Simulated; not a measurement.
# CH6AlBSe: energies of removing a hydrogen in Python

Wanted for CH6AlBSe: energies of removing a hydrogen.

Program: the Python package of the program. Level of theory: PBE0/cc-pVDZ. These are calculated values, not measurements.

## (1) Starting point

Bond lengths: Al1–B2 2.020 Å, B2–C3 1.573 Å, C3–Se4 1.894 Å, Al1–H5 1.611 Å, Al1–H6 1.663 Å, B2–H7 1.173 Å, C3–H8 1.116 Å, C3–H9 1.138 Å, Se4–H10 1.482 Å. Angles: Al1–B2–C3 119.9°, Al1–B2–H7 120.1°, C3–B2–H7 119.6°, B2–Al1–H5 122.6°, B2–Al1–H6 120.4°, H5–Al1–H6 116.8°, B2–C3–Se4 113.5°, B2–C3–H8 110.4°, B2–C3–H9 108.0°, Se4–C3–H8 110.9°, Se4–C3–H9 110.3°, H8–C3–H9 103.2°, C3–Se4–H10 93.6°.

The script holds or builds the structure itself.

## (2) The script

run_bde.py

```python
import logging
import sys

import dft as az

logging.basicConfig(stream=sys.stdout, format='%(levelname)s:%(name)s:%(message)s')
log = logging.getLogger('calc')
log.setLevel(logging.INFO)


def single_point(molecule, charge=0, unpaired=0):
    calc = (
        molecule.calculation()
        .basis(gaussian='cc-pVDZ')
        .functional('pbe0')
    )
    if charge:
        calc = calc.charge(charge)
    if unpaired:
        calc = calc.spin('collinear', total=unpaired)
    report = calc.run(threads=1).report
    if report['published_state_doubts']:
        print('  doubts:', report['published_state_doubts'])
    return report['free_energy_ev']

def without(molecule, index):
    rest = az.Crystal.molecule()
    for i, site in enumerate(molecule.cartesian_sites):
        if i != index:
            rest = rest.atom(site.symbol, site.position_ang)
    return rest


def main() -> None:
    molecule = (
        az.Crystal.molecule()
        .atom('Al', (-0.7124, 1.9042, -0.116))
        .atom('B', (-0.4215, 0.1497, 0.8429))
        .atom('C', (0.5502, -0.925, 0.2315))
        .atom('Se', (-0.0963, -1.7061, -1.3687))
        .atom('H', (-0.0699, 2.223, -1.5583))
        .atom('H', (-1.7169, 3.0608, 0.5309))
        .atom('H', (-0.8687, -0.0164, 1.9145))
        .atom('H', (0.7893, -1.7096, 0.9889))
        .atom('H', (1.5566, -0.4261, 0.0481))
        .atom('H', (1.0728, -2.6056, -1.511))
    )

    whole = single_point(molecule, 0)
    hydrogen = single_point(az.Crystal.molecule().atom('H', (0, 0, 0)), 0, 1)
    log.info(f'E(molecule) = {whole:.5f} eV, E(H) = {hydrogen:.5f} eV')
    for index in [5, 6, 8]:
        radical = single_point(without(molecule, index), 0, 1)
        log.info(f'H{index}: homolysis {23.060548 * (radical + hydrogen - whole):.1f} kcal/mol')
        anion = single_point(without(molecule, index), -1)
        log.info(f'H{index}: loss of a proton {23.060548 * (anion - whole):.1f} kcal/mol')


if __name__ == '__main__':
    main()
```

## (3) Running it

Command:

```
python run_bde.py
```

Output:

```text
INFO:calc:E(molecule) = -73741.46279 eV, E(H) = -13.61358 eV
INFO:calc:H5: homolysis 79.8 kcal/mol
INFO:calc:H5: loss of a proton 377.3 kcal/mol
INFO:calc:H6: homolysis 98.4 kcal/mol
INFO:calc:H6: loss of a proton 394.7 kcal/mol
INFO:calc:H8: homolysis 89.1 kcal/mol
INFO:calc:H8: loss of a proton 359.2 kcal/mol
```

It took 57 s on 1 thread of Arm Neoverse V2, shared host; peak memory 0.38 GiB.

## (4) What the script built

Run 8 starts from these 9 atoms:

```xyz
9

Al   -0.712    1.904   -0.116
B    -0.421    0.150    0.843
C     0.550   -0.925    0.232
Se   -0.096   -1.706   -1.369
H    -0.070    2.223   -1.558
H    -1.717    3.061    0.531
H    -0.869   -0.016    1.915
H     0.789   -1.710    0.989
H     1.073   -2.606   -1.511
```

Lines on the test bed's own set-up are left out of the output.

## (5) What each run gave

The 8 runs, in the order started:

```csv
run,system,unpaired or total moment,energy (eV),<S²>,SCF cycles,CPU time (s)
1,CH6AlBSe,not set,-73741.4628,0.00,18,4.4
2,H,1,-13.6136,0.75,6,0.03
3,CH5AlBSe,1,-73724.3893,0.77,33,12
4,"CH5AlBSe, charge -1",not set,-73725.1030,0.00,41,6.8
5,CH5AlBSe,1,-73723.5815,0.76,47,15
6,"CH5AlBSe, charge -1",not set,-73724.3473,0.00,36,5.9
7,CH5AlBSe,1,-73723.9873,0.78,31,8.8
8,"CH5AlBSe, charge -1",not set,-73725.8857,0.00,18,3.6
```

Totals carry meaning only in balanced differences at one level of theory.

## (6) Outcome

| quantity | value |
| --- | --- |
| weakest bond to hydrogen among those tried (homolysis) | H5 (counted from 0), 79.8 kcal/mol |
| easiest loss of a proton among those tried | H8, 359.2 kcal/mol |
| runs compared | 8 |

In words: Atoms are numbered as in the script, from 0. The fragments aren't relaxed and zero-point energy is left out, so these aren't bond dissociation enthalpies. Losing a bare proton in the gas phase costs far more than homolysis, as charges must be parted. All 8 runs converged (6 to 47 cycles). Notes:
- The geometry is a force-field or estimated start, not a minimum of this method, and the basis set is short of its limit. All parts are taken at fixed geometry, without zero-point energy.
- The spin-orbit lowering of heavy atoms is left out.
- Anions want diffuse functions, which this basis lacks.
